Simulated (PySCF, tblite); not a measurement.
# C₃H₅B: diradical character

Wanted: diradical character for C₃H₅B (`[B]C1CC1`).

Programs: tblite 0.8.0 and PySCF 2.14.0, with routines of our own; each step states its level. All values are computed. Atoms count from 0.

### 1 The starting structure

9 atoms, charge 0, high-spin multiplicity 3; geometry from: distance geometry.

### 2 Relaxing the molecule with GFN2-xTB, multiplicity 3

The job: settings as JSON, then the geometry in Å.

```
{"job": {"kind": "relax", "method": "GFN2-xTB"}, "charge": 0, "multiplicity": 3}
B      1.964000    -0.210600    -0.760000
C      0.786600    -0.031700     0.265800
C     -0.510300    -0.693100    -0.143800
C     -0.413400     0.805600    -0.063200
H      1.077900    -0.126300     1.339100
H     -1.039900    -1.188400     0.697500
H     -0.548400    -1.196200    -1.142400
H     -1.011400     1.225700     0.784100
H     -0.305100     1.415000    -0.977100
```

Started as:

```bash
$ OMP_NUM_THREADS=1 python exch_run.py task.json out
```

The driver reads the jobs from task.json and runs them one after another.

Log:

```text
step      E/eV     max force
  0    -270.53344    2.922
  1    -270.72771    0.822
  2    -270.78950    0.681
  3    -270.80923    0.362
  4    -270.81812    0.291
  5    -270.82451    0.282
  6    -270.83216    0.297
  7    -270.83740    0.177
  8    -270.84059    0.154
  9    -270.84348    0.212
 10    -270.84636    0.277
 11    -270.84854    0.202
 12    -270.84948    0.071
 13    -270.84974    0.042
 14    -270.84991    0.049
 15    -270.85007    0.049
 16    -270.85019    0.038
 17    -270.85027    0.027
 18    -270.85033    0.021
 19    -270.85037    0.018
```

Hardware: 1 thread of Arm Neoverse V2, shared host.

The steps of the relaxation:

```csv
step,energy from step 0 (eV),largest force (eV/Å)
0,0.0000,2.9221
1,-0.1943,0.8216
2,-0.2561,0.6808
3,-0.2758,0.3620
4,-0.2847,0.2910
5,-0.2911,0.2825
6,-0.2987,0.2970
7,-0.3040,0.1774
8,-0.3072,0.1539
9,-0.3100,0.2124
10,-0.3129,0.2767
11,-0.3151,0.2018
12,-0.3160,0.0708
13,-0.3163,0.0421
14,-0.3165,0.0490
15,-0.3166,0.0494
16,-0.3168,0.0383
17,-0.3168,0.0274
18,-0.3169,0.0207
19,-0.3169,0.0184
```

Distances of close pairs at the start and the end, largest changes first:

```csv
bond,before (Å),after (Å),change (Å)
B0–C1,1.572,1.514,-0.057
C1–C3,1.500,1.539,+0.039
C3–H7,1.119,1.080,-0.039
C2–H6,1.119,1.080,-0.038
C2–H5,1.111,1.081,-0.030
C3–H8,1.104,1.080,-0.024
C1–H4,1.116,1.094,-0.023
C2–C3,1.504,1.487,-0.017
```

The final coordinates are the input of the step that follows.

### 3 Optimising the geometry at PBE0-D3(BJ)/def2-SVP, multiplicity 3

The job: settings as JSON, then the geometry in Å.

```
{"job": {"kind": "geom", "xc": "PBE0", "basis": "def2-SVP", "d3": "d3bj", "grid": 1, "mult": 3}, "charge": 0, "multiplicity": 3}
B      2.005771    -0.211602    -0.700415
C      0.833407    -0.058214     0.245922
C     -0.497156    -0.686929    -0.143230
C     -0.410356     0.794691    -0.059563
H      1.022918    -0.111366     1.321708
H     -1.038223    -1.226080     0.621069
H     -0.571754    -1.137871    -1.122276
H     -0.891822     1.293882     0.768403
H     -0.425663     1.355475    -0.981976
```

Log:

```text
step   0  E = -141.69720084  max force = 0.018258
step   1  E = -141.69851984  max force = 0.004023
step   2  E = -141.69862822  max force = 0.001893
step   3  E = -141.69866269  max force = 0.000489
step   4  E = -141.69866520  max force = 0.000381
optimisation converged
```

Wall time 12 s (1 thread of Arm Neoverse V2, shared host).

Step by step:

```csv
step,energy from step 0 (eV),largest force component (eV/Å)
0,0.0000,0.9389
1,-0.0359,0.2069
2,-0.0388,0.0973
3,-0.0398,0.0251
4,-0.0398,0.0196
```

Distances of close pairs at the start and the end, largest changes first:

```csv
bond,before (Å),after (Å),change (Å)
C1–C2,1.522,1.539,+0.017
C2–C3,1.487,1.471,-0.016
C3–H7,1.080,1.093,+0.013
C2–H5,1.081,1.093,+0.013
C3–H8,1.080,1.092,+0.013
C2–H6,1.080,1.092,+0.012
C1–H4,1.094,1.099,+0.005
C1–C3,1.539,1.534,-0.004
```

The end geometry stands in the next job.

```csv
at the end point,value
point group (found at 0.08 Å tolerance),Cs
dipole moment (D),n/a
⟨S²⟩,2.004
```

### 4 Geometry optimisation at PBE0-D3(BJ)/def2-SVP, multiplicity 1 (broken symmetry allowed)

The job: settings as JSON, then the geometry in Å.

```
{"job": {"kind": "geom", "xc": "PBE0", "basis": "def2-SVP", "d3": "d3bj", "grid": 1, "mult": 1, "from_first": true, "bs": true}, "charge": 0, "multiplicity": 1}
B      1.975975    -0.142865    -0.718169
C      0.825669    -0.065811     0.268140
C     -0.518975    -0.686908    -0.149221
C     -0.409094     0.777978    -0.075012
H      1.027136    -0.138375     1.345996
H     -1.052321    -1.217843     0.643742
H     -0.569671    -1.160204    -1.132200
H     -0.867953     1.296043     0.771400
H     -0.383644     1.349971    -1.005035
```

Log:

```text
step   0  E = -141.74156039  max force = 0.013829
step   1  E = -141.74211630  max force = 0.004131
step   2  E = -141.74226414  max force = 0.000690
step   3  E = -141.74227893  max force = 0.000440
optimisation converged
```

Wall time 11 s (1 thread of Arm Neoverse V2, shared host).

The steps of the relaxation:

```csv
step,energy from step 0 (eV),largest force component (eV/Å)
0,0.0000,0.7111
1,-0.0151,0.2124
2,-0.0192,0.0355
3,-0.0196,0.0226
```

Close pairs (by a distance rule), those that changed most:

```csv
bond,before (Å),after (Å),change (Å)
C1–C2,1.539,1.528,-0.011
B0–C1,1.517,1.527,+0.010
C1–C3,1.534,1.525,-0.009
C2–C3,1.471,1.478,+0.007
C2–H6,1.092,1.095,+0.003
C3–H8,1.092,1.095,+0.003
C1–H4,1.099,1.096,-0.003
C3–H7,1.093,1.093,-0.001
```

Final coordinates:

```
B     1.9054   -0.1255   -0.7578
C     0.8117   -0.0719    0.3064
C    -0.5111   -0.6925   -0.1403
C    -0.3978    0.7792   -0.0674
H     1.0671   -0.1458    1.3697
H    -1.0754   -1.2280    0.6271
H    -0.5401   -1.1561   -1.1323
H    -0.8819    1.3151    0.7527
H    -0.3506    1.3375   -1.0085
```

```csv
at the end point,value
point group (found at 0.08 Å tolerance),Cs
dipole moment (D),n/a
⟨S²⟩,0.052
```

### 5 Diradical character: CASSCF and SC-NEVPT2/def2-SVP (2,2), geometry of multiplicity 3

The job, as its differences from that of step 4:

```diff
@@ -1,2 +1,2 @@
-{"job": {"kind": "geom", "xc": "PBE0", "basis": "def2-SVP", "d3": "d3bj", "grid": 1, "mult": 1, "from_first": true, "bs": true}, "charge": 0, "multiplicity": 1}
+{"job": {"kind": "cas", "basis": "def2-SVP", "active": "magnetic"}, "charge": 0, "high_spin_multiplicity": 3}
 B      1.975975    -0.142865    -0.718169
```

Method: CASSCF and SC-NEVPT2/def2-SVP spin states, gas phase.

Log:

```text
start orbitals: natural orbitals of the high-spin HF determinant (converged)
active space: 2 electrons in 2 orbitals, 13 closed; orbitals optimised for multiplicities 3 1
macro   0  E = -140.9393688073  dE =  0.000e+00  |g| = 1.481e-01
macro   1  E = -140.9433288314  dE = -3.960e-03  |g| = 4.296e-02
macro   2  E = -140.9437602327  dE = -4.314e-04  |g| = 1.848e-02
macro   3  E = -140.9437893276  dE = -2.909e-05  |g| = 5.457e-03
macro   4  E = -140.9437936104  dE = -4.283e-06  |g| = 1.435e-03
macro   5  E = -140.9437942748  dE = -6.644e-07  |g| = 4.885e-04
macro   6  E = -140.9437943464  dE = -7.155e-08  |g| = 2.269e-04
CASSCF converged, mean energy = -140.9437943464
2S+1 = 3  root 0  E(CAS) = -140.92310367  E(NEVPT2) = -141.37338064  occupations 1.000 1.000
2S+1 = 1  root 0  E(CAS) = -140.96448502  E(NEVPT2) = -141.42207934  occupations 1.900 0.100
2S+1 = 1  root 1  E(CAS) = -140.78935312  E(NEVPT2) = -141.28799102  occupations 1.003 0.997
2S+1 = 1  root 2  E(CAS) = -140.65730807  E(NEVPT2) = -141.15176094  occupations 1.900 0.100
D(spin-spin) = -0.3733 cm-1, E/D = 0.233
D(spin-orbit) = -0.0005 cm-1, D(total) = -0.3730 cm-1, E/D = 0.232
```

It took 1.3 s on 1 thread of Arm Neoverse V2, shared host.

From this job:

```csv
quantity,value
low less high spin (NEVPT2),-30.6 kcal/mol
diradical index y0,0.10
zero-field D,-0.373 cm⁻¹
```

Mulliken spin populations of the high-spin state:

```csv
atom,value (e)
B0,1.98
C1,-0.01
C2,0.01
C3,0.01
H4,0.01
H5,0.00
H6,0.00
H7,0.00
H8,0.00
```

### 6 Diradical character: CASSCF and SC-NEVPT2/def2-SVP (2,2), geometry of multiplicity 3

The job, as its differences from that of step 5:

```diff
@@ -1,2 +1,2 @@
-{"job": {"kind": "cas", "basis": "def2-SVP", "active": "magnetic"}, "charge": 0, "high_spin_multiplicity": 3}
+{"job": {"kind": "cas", "basis": "def2-SVP", "active": "natural", "max": 6, "thr": 0.006, "orbitals": "low"}, "charge": 0, "high_spin_multiplicity": 3}
 B      1.975975    -0.142865    -0.718169
```

With the program's defaults for keys left out, this is: CASSCF and SC-NEVPT2/def2-SVP spin states, gas phase.

Log:

```text
start orbitals: natural orbitals of the high-spin HF determinant (converged)
active space: 2 electrons in 2 orbitals, 13 closed; orbitals optimised for multiplicities 1
macro   0  E = -140.9524119013  dE =  0.000e+00  |g| = 2.956e-01
macro   1  E = -140.9694014873  dE = -1.699e-02  |g| = 7.167e-02
macro   2  E = -140.9708684825  dE = -1.467e-03  |g| = 4.021e-02
macro   3  E = -140.9710319943  dE = -1.635e-04  |g| = 1.217e-02
macro   4  E = -140.9710573997  dE = -2.541e-05  |g| = 2.877e-03
macro   5  E = -140.9710586566  dE = -1.257e-06  |g| = 1.008e-03
macro   6  E = -140.9710588773  dE = -2.207e-07  |g| = 4.340e-04
macro   7  E = -140.9710589249  dE = -4.758e-08  |g| = 2.707e-04
CASSCF converged, mean energy = -140.9710589249
2S+1 = 3  root 0  E(CAS) = -140.87098297  E(NEVPT2) = -141.34756035  occupations 1.000 1.000
2S+1 = 1  root 0  E(CAS) = -140.97105892  E(NEVPT2) = -141.42234480  occupations 1.908 0.092
2S+1 = 1  root 1  E(CAS) = -140.68177860  E(NEVPT2) = -141.24629766  occupations 1.002 0.998
2S+1 = 1  root 2  E(CAS) = -140.51851069  E(NEVPT2) = -141.10213370  occupations 1.908 0.092
D(spin-spin) = -0.5491 cm-1, E/D = 0.038
D(spin-orbit) = -0.0001 cm-1, D(total) = -0.5491 cm-1, E/D = 0.038
```

Wall time 0.7 s (1 thread of Arm Neoverse V2, shared host).

J and the spin gap of this run are not to be taken as properties: the orbitals were optimised for multiplicity 1 alone, so the other state lies too high.

### 7 Diradical character: HF/def2-SVP, geometry of multiplicity 3

The job, as its differences from that of step 6:

```diff
@@ -1,2 +1,2 @@
-{"job": {"kind": "cas", "basis": "def2-SVP", "active": "natural", "max": 6, "thr": 0.006, "orbitals": "low"}, "charge": 0, "high_spin_multiplicity": 3}
+{"job": {"kind": "bs", "xc": "HF", "basis": "def2-SVP", "rks": true, "grid": 1}, "charge": 0, "high_spin_multiplicity": 3}
 B      1.975975    -0.142865    -0.718169
```

Level: HF/def2-SVP high-spin, broken-symmetry and restricted single points, gas phase.

Log:

```text
high-spin state, multiplicity 3
final grid: 71696 points
cycle   1  E = -140.8181654670  dE =  8.842e-01  |g| = 2.710e-01  |ddm| = 2.302e+00
cycle   2  E = -140.9008796411  dE = -8.271e-02  |g| = 1.278e-01  |ddm| = 6.941e-01
cycle   3  E = -140.9187989166  dE = -1.792e-02  |g| = 5.982e-02  |ddm| = 2.785e-01
cycle   4  E = -140.9257074415  dE = -6.909e-03  |g| = 2.616e-02  |ddm| = 1.751e-01
cycle   5  E = -140.9275665142  dE = -1.859e-03  |g| = 9.383e-03  |ddm| = 9.624e-02
cycle   6  E = -140.9277775759  dE = -2.111e-04  |g| = 2.833e-03  |ddm| = 3.117e-02
cycle   7  E = -140.9277922579  dE = -1.468e-05  |g| = 9.546e-04  |ddm| = 8.495e-03
cycle   8  E = -140.9277942898  dE = -2.032e-06  |g| = 4.458e-04  |ddm| = 2.874e-03
cycle   9  E = -140.9277950969  dE = -8.071e-07  |g| = 3.174e-04  |ddm| = 1.614e-03
cycle  10  E = -140.9277956293  dE = -5.324e-07  |g| = 2.807e-04  |ddm| = 1.189e-03
cycle  11  E = -140.9277963426  dE = -7.133e-07  |g| = 2.563e-04  |ddm| = 1.700e-03
cycle  12  E = -140.9277977590  dE = -1.416e-06  |g| = 2.099e-04  |ddm| = 3.918e-03
cycle  13  E = -140.9277996427  dE = -1.884e-06  |g| = 1.244e-04  |ddm| = 7.723e-03
cycle  14  E = -140.9278002263  dE = -5.836e-07  |g| = 6.372e-05  |ddm| = 5.106e-03
cycle  15  E = -140.9278003143  dE = -8.805e-08  |g| = 3.095e-05  |ddm| = 2.181e-03
cycle  16  E = -140.9278003226  dE = -8.313e-09  |g| = 1.409e-05  |ddm| = 6.488e-04
converged SCF energy = -140.9278003226

broken-symmetry state, M_S = 0, start: spins of the second site flipped
final grid: 33080 points
cycle   1  E = -140.9325996278  dE = -3.411e-02  |g| = 6.338e-02  |ddm| = 2.968e-01
cycle   2  E = -140.9442757318  dE = -1.168e-02  |g| = 4.049e-02  |ddm| = 1.655e-01
cycle   3  E = -140.9527953509  dE = -8.520e-03  |g| = 1.861e-02  |ddm| = 2.120e-01
cycle   4  E = -140.9543924584  dE = -1.597e-03  |g| = 1.019e-02  |ddm| = 8.033e-02
cycle   5  E = -140.9550385113  dE = -6.461e-04  |g| = 3.015e-03  |ddm| = 7.664e-02
cycle   6  E = -140.9550883991  dE = -4.989e-05  |g| = 1.069e-03  |ddm| = 2.183e-02
cycle   7  E = -140.9550937104  dE = -5.311e-06  |g| = 4.041e-04  |ddm| = 7.702e-03
cycle   8  E = -140.9550941579  dE = -4.474e-07  |g| = 1.857e-04  |ddm| = 2.084e-03
cycle   9  E = -140.9550942242  dE = -6.634e-08  |g| = 8.016e-05  |ddm| = 4.835e-04
cycle  10  E = -140.9550942431  dE = -1.891e-08  |g| = 4.049e-05  |ddm| = 3.156e-04
cycle  11  E = -140.9550942494  dE = -6.329e-09  |g| = 3.290e-05  |ddm| = 1.463e-04
converged SCF energy = -140.9550942494

<S^2> high spin = 2.0047, broken symmetry = 0.3922
E(HS) - E(BS) = 5990.32 cm-1
J_noodleman = -5990.32 cm-1
J_unprojected = -2995.16 cm-1
J_yamaguchi = -3714.95 cm-1

restricted closed-shell singlet
final grid: 33080 points
cycle   1  E = -140.9501995400  dE = -1.158e-02  |g| = 3.731e-02  |ddm| = 4.482e-01
cycle   2  E = -140.9508526004  dE = -6.531e-04  |g| = 1.392e-02  |ddm| = 1.241e-01
cycle   3  E = -140.9509348283  dE = -8.223e-05  |g| = 5.447e-03  |ddm| = 4.077e-02
cycle   4  E = -140.9509513244  dE = -1.650e-05  |g| = 7.359e-04  |ddm| = 2.515e-02
cycle   5  E = -140.9509517744  dE = -4.500e-07  |g| = 1.944e-04  |ddm| = 4.003e-03
cycle   6  E = -140.9509518036  dE = -2.917e-08  |g| = 8.637e-05  |ddm| = 5.123e-04
cycle   7  E = -140.9509518119  dE = -8.255e-09  |g| = 3.451e-05  |ddm| = 2.655e-04
converged SCF energy = -140.9509518119
```

Run time: 0.7 s. Hardware: 1 thread of Arm Neoverse V2, shared host.

J and the spin gap of this run are not to be taken as properties: the broken-symmetry state has ⟨S²⟩ 0.39 where antiparallel sites give about 1.0, so the electrons meant to stay apart are largely paired.

In short:

```csv
quantity,value
closed shell less high spin,-14.5 kcal/mol
```

### 8 Diradical character: r2SCAN/def2-SVP, geometry of multiplicity 3

The job, as its differences from that of step 7:

```diff
@@ -1,2 +1,2 @@
-{"job": {"kind": "bs", "xc": "HF", "basis": "def2-SVP", "rks": true, "grid": 1}, "charge": 0, "high_spin_multiplicity": 3}
+{"job": {"kind": "bs", "xc": "r2SCAN", "basis": "def2-SVP", "rks": true, "grid": 2}, "charge": 0, "high_spin_multiplicity": 3}
 B      1.975975    -0.142865    -0.718169
```

Level: r2SCAN/def2-SVP high-spin, broken-symmetry and restricted single points, gas phase.

Log:

```text
high-spin state, multiplicity 3
final grid: 71696 points
cycle   1  E = -141.7816821246  dE = -1.503e-02  |g| = 4.529e-02  |ddm| = 3.353e-01
cycle   2  E = -141.7810815781  dE =  6.005e-04  |g| = 5.841e-02  |ddm| = 1.119e-01
cycle   3  E = -141.7828772967  dE = -1.796e-03  |g| = 8.110e-03  |ddm| = 5.860e-02
cycle   4  E = -141.7829259025  dE = -4.861e-05  |g| = 1.922e-03  |ddm| = 1.599e-02
cycle   5  E = -141.7829290328  dE = -3.130e-06  |g| = 6.755e-04  |ddm| = 4.198e-03
cycle   6  E = -141.7829293062  dE = -2.733e-07  |g| = 3.288e-04  |ddm| = 1.187e-03
cycle   7  E = -141.7829293681  dE = -6.193e-08  |g| = 1.193e-04  |ddm| = 5.139e-04
cycle   8  E = -141.7829293803  dE = -1.215e-08  |g| = 2.386e-05  |ddm| = 2.995e-04
cycle   9  E = -141.7829293815  dE = -1.291e-09  |g| = 1.090e-05  |ddm| = 1.255e-04
converged SCF energy = -141.7829293815

broken-symmetry state, M_S = 0, start: spins of the second site flipped
final grid: 71696 points
cycle   1  E = -141.8150566366  dE = -5.096e-02  |g| = 5.525e-02  |ddm| = 6.835e-01
cycle   2  E = -141.8177699665  dE = -2.713e-03  |g| = 2.761e-02  |ddm| = 2.625e-01
cycle   3  E = -141.8182719476  dE = -5.020e-04  |g| = 2.612e-02  |ddm| = 8.607e-02
cycle   4  E = -141.8187795720  dE = -5.076e-04  |g| = 6.346e-03  |ddm| = 3.589e-02
cycle   5  E = -141.8189211323  dE = -1.416e-04  |g| = 3.566e-03  |ddm| = 3.743e-02
cycle   6  E = -141.8189582897  dE = -3.716e-05  |g| = 2.056e-03  |ddm| = 1.686e-02
cycle   7  E = -141.8189761771  dE = -1.789e-05  |g| = 6.603e-04  |ddm| = 1.516e-02
cycle   8  E = -141.8189798957  dE = -3.719e-06  |g| = 2.057e-04  |ddm| = 8.993e-03
cycle   9  E = -141.8189801185  dE = -2.227e-07  |g| = 8.962e-05  |ddm| = 2.397e-03
cycle  10  E = -141.8189801249  dE = -6.423e-09  |g| = 5.385e-05  |ddm| = 3.701e-04
converged SCF energy = -141.8189801249

<S^2> high spin = 2.0054, broken symmetry = 0.2744
E(HS) - E(BS) = 7912.22 cm-1
J_noodleman = -7912.22 cm-1
J_unprojected = -3956.11 cm-1
J_yamaguchi = -4570.91 cm-1

restricted closed-shell singlet
final grid: 71696 points
cycle   1  E = -141.8144008805  dE = -8.414e-03  |g| = 8.474e-02  |ddm| = 9.078e-01
cycle   2  E = -141.8124178496  dE =  1.983e-03  |g| = 1.219e-01  |ddm| = 4.640e-01
cycle   3  E = -141.8173528983  dE = -4.935e-03  |g| = 1.874e-02  |ddm| = 1.836e-01
cycle   4  E = -141.8174458672  dE = -9.297e-05  |g| = 5.505e-03  |ddm| = 3.550e-02
cycle   5  E = -141.8174530358  dE = -7.169e-06  |g| = 1.258e-03  |ddm| = 6.498e-03
cycle   6  E = -141.8174535359  dE = -5.002e-07  |g| = 2.548e-04  |ddm| = 2.360e-03
cycle   7  E = -141.8174535587  dE = -2.280e-08  |g| = 5.642e-05  |ddm| = 5.637e-04
cycle   8  E = -141.8174535598  dE = -1.105e-09  |g| = 7.782e-06  |ddm| = 1.143e-04
converged SCF energy = -141.8174535598
```

It took 14 s on 1 thread of Arm Neoverse V2, shared host.

J and the spin gap of this run are not to be taken as properties: the broken-symmetry state has ⟨S²⟩ 0.27 where antiparallel sites give about 1.0, so the electrons meant to stay apart are largely paired.

In short:

```csv
quantity,value
closed shell less high spin,-21.7 kcal/mol
```

### 9 Diradical character: BP86/def2-SVP, geometry of multiplicity 3

The job, as its differences from that of step 8:

```diff
@@ -1,2 +1,2 @@
-{"job": {"kind": "bs", "xc": "r2SCAN", "basis": "def2-SVP", "rks": true, "grid": 2}, "charge": 0, "high_spin_multiplicity": 3}
+{"job": {"kind": "bs", "xc": "BP86", "basis": "def2-SVP", "rks": true, "grid": 1}, "charge": 0, "high_spin_multiplicity": 3}
 B      1.975975    -0.142865    -0.718169
```

Level: BP86/def2-SVP high-spin, broken-symmetry and restricted single points, gas phase.

Log:

```text
high-spin state, multiplicity 3
final grid: 33080 points
cycle   1  E = -141.8572399341  dE = -1.982e-02  |g| = 6.181e-02  |ddm| = 4.534e-01
cycle   2  E = -141.8552249546  dE =  2.015e-03  |g| = 8.838e-02  |ddm| = 1.651e-01
cycle   3  E = -141.8593250886  dE = -4.100e-03  |g| = 1.346e-02  |ddm| = 9.138e-02
cycle   4  E = -141.8594640344  dE = -1.389e-04  |g| = 1.796e-03  |ddm| = 2.613e-02
cycle   5  E = -141.8594663434  dE = -2.309e-06  |g| = 5.823e-04  |ddm| = 3.984e-03
cycle   6  E = -141.8594665769  dE = -2.336e-07  |g| = 3.285e-04  |ddm| = 1.110e-03
cycle   7  E = -141.8594666296  dE = -5.267e-08  |g| = 1.193e-04  |ddm| = 4.602e-04
cycle   8  E = -141.8594666385  dE = -8.879e-09  |g| = 1.862e-05  |ddm| = 2.225e-04
converged SCF energy = -141.8594666385

broken-symmetry state, M_S = 0, start: spins of the second site flipped
final grid: 33080 points
cycle   1  E = -141.8997269662  dE = -5.530e-02  |g| = 6.426e-02  |ddm| = 7.708e-01
cycle   2  E = -141.9034778763  dE = -3.751e-03  |g| = 3.550e-02  |ddm| = 3.641e-01
cycle   3  E = -141.9042926161  dE = -8.147e-04  |g| = 3.530e-02  |ddm| = 1.369e-01
cycle   4  E = -141.9052624028  dE = -9.698e-04  |g| = 8.423e-03  |ddm| = 5.207e-02
cycle   5  E = -141.9056275532  dE = -3.652e-04  |g| = 5.075e-03  |ddm| = 6.482e-02
cycle   6  E = -141.9057916445  dE = -1.641e-04  |g| = 3.637e-03  |ddm| = 4.225e-02
cycle   7  E = -141.9059198778  dE = -1.282e-04  |g| = 1.746e-03  |ddm| = 5.007e-02
cycle   8  E = -141.9059972205  dE = -7.734e-05  |g| = 1.011e-03  |ddm| = 5.228e-02
cycle   9  E = -141.9060260079  dE = -2.879e-05  |g| = 7.341e-04  |ddm| = 3.286e-02
cycle  10  E = -141.9060449029  dE = -1.890e-05  |g| = 4.708e-04  |ddm| = 3.462e-02
cycle  11  E = -141.9060560123  dE = -1.111e-05  |g| = 3.952e-04  |ddm| = 3.848e-02
cycle  12  E = -141.9060594889  dE = -3.477e-06  |g| = 2.798e-04  |ddm| = 2.600e-02
cycle  13  E = -141.9060595183  dE = -2.941e-08  |g| = 2.509e-04  |ddm| = 4.080e-02
cycle  14  E = -141.9060540081  dE =  5.510e-06  |g| = 2.797e-04  |ddm| = 3.626e-02
cycle  15  E = -141.9060598943  dE = -5.886e-06  |g| = 2.910e-04  |ddm| = 4.108e-02
cycle  16  E = -141.9060586149  dE =  1.279e-06  |g| = 2.557e-04  |ddm| = 4.572e-02
cycle  17  E = -141.9060582146  dE =  4.003e-07  |g| = 2.049e-04  |ddm| = 3.448e-03
cycle  18  E = -141.9060602004  dE = -1.986e-06  |g| = 3.701e-04  |ddm| = 2.690e-02
cycle  19  E = -141.9060603291  dE = -1.287e-07  |g| = 1.341e-04  |ddm| = 4.872e-03
cycle  20  E = -141.9060603535  dE = -2.440e-08  |g| = 1.780e-05  |ddm| = 1.886e-03
cycle  21  E = -141.9060603537  dE = -2.611e-10  |g| = 8.791e-06  |ddm| = 6.216e-04
converged SCF energy = -141.9060603537

<S^2> high spin = 2.0047, broken symmetry = 0.0000
E(HS) - E(BS) = 10226.14 cm-1
J_noodleman = -10226.14 cm-1
J_unprojected = -5113.07 cm-1
J_yamaguchi = -5101.14 cm-1

restricted closed-shell singlet
final grid: 33080 points
cycle   1  E = -141.9017142223  dE = -6.612e-03  |g| = 9.734e-02  |ddm| = 1.023e+00
cycle   2  E = -141.8966239980  dE =  5.090e-03  |g| = 1.637e-01  |ddm| = 6.566e-01
cycle   3  E = -141.9058547904  dE = -9.231e-03  |g| = 2.575e-02  |ddm| = 2.608e-01
cycle   4  E = -141.9060457725  dE = -1.910e-04  |g| = 7.361e-03  |ddm| = 5.846e-02
cycle   5  E = -141.9060591143  dE = -1.334e-05  |g| = 1.994e-03  |ddm| = 9.437e-03
cycle   6  E = -141.9060602429  dE = -1.129e-06  |g| = 5.315e-04  |ddm| = 3.746e-03
cycle   7  E = -141.9060604123  dE = -1.694e-07  |g| = 1.057e-04  |ddm| = 1.182e-03
cycle   8  E = -141.9060603540  dE =  5.825e-08  |g| = 1.485e-05  |ddm| = 2.050e-04
cycle   9  E = -141.9060603541  dE = -4.417e-11  |g| = 8.651e-06  |ddm| = 2.665e-05
converged SCF energy = -141.9060603541
```

It took 7.5 s on 1 thread of Arm Neoverse V2, shared host.

The broken-symmetry state collapsed to a closed shell, so its J has no meaning.

In short:

```csv
quantity,value
closed shell less high spin,-29.2 kcal/mol
```

(Continued in part 2 of 3.)
